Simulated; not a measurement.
# HfSi: the cost of one run

Program: an electronic-structure code. Level of theory: DFT PBE, scalar-relativistic, plane waves, PAW. These are calculated values, not measurements.

### 1 Starting point

The structure is orthorhombic, space group Pnma (No. 62). The conventional cell has a = 6.889 Å, b = 3.772 Å, c = 5.223 Å, α = 90.00°, β = 90.00°, γ = 90.00°. Hf (site symmetry m) is surrounded by 7 Si at 2.71 to 2.82 Å. Si (site symmetry m) has 2 Si at 2.39 Å and 7 Hf at 2.71 to 2.82 Å as nearest neighbours.

As a file:

```
Hf Si
1.0
     6.88900    0.00000    0.00000
     0.00000    3.77200    0.00000
     0.00000    0.00000    5.22300
Hf Si
4 4
Direct
  0.17800 0.25000 0.12400
  0.32200 0.75000 0.62400
  0.67800 0.25000 0.37600
  0.82200 0.75000 0.87600
  0.04000 0.25000 0.63000
  0.46000 0.75000 0.13000
  0.54000 0.25000 0.87000
  0.96000 0.75000 0.37000
```

The structure rests on an entry of the Crystallography Open Database; cell or positions may have been set otherwise for this series.

### 2 Relaxing cell and atoms: HfSi, no spin

Input file input.yaml:

```yaml
crystal:
  lattice:
    - [6.889, 0.0, 0.0]
    - [0.0, 3.772, 0.0]
    - [0.0, 0.0, 5.223]
  atoms:
    - { symbol: Hf, position: [0.178, 0.25, 0.124] }
    - { symbol: Hf, position: [0.322, 0.75, 0.624] }
    - { symbol: Hf, position: [0.678, 0.25, 0.376] }
    - { symbol: Hf, position: [0.822, 0.75, 0.876] }
    - { symbol: Si, position: [0.04, 0.25, 0.63] }
    - { symbol: Si, position: [0.46, 0.75, 0.13] }
    - { symbol: Si, position: [0.54, 0.25, 0.87] }
    - { symbol: Si, position: [0.96, 0.75, 0.37] }
scf:
  occupations: { method: methfessel_paxton, width: 0.1 }
output:
  forces: true
  stress: true
  eigenvalues: true
  write_density: true
  write_potential: true
  elf: true
  volumetric_format: npy
kpoints:
  mp_grid: { grid: [8, 12, 10] }
hamiltonian:
  xc: pbe
relax:
  f_tol: 0.01
  adjacent_minimum: "off"
  cell: { stress_tol: 0.05 }
```

Command:

```sh
> dft run input.yaml --threads 4 --pin off --max-ram 10240MiB --backend cpu --events-out ev --progress --plain --runs-dir out
```

Q: Estimate wall time and peak memory on 4 threads of AMD EPYC 7R43 (Zen 3), shared host.

About 5.1 min, with a peak of 1.6 GiB.
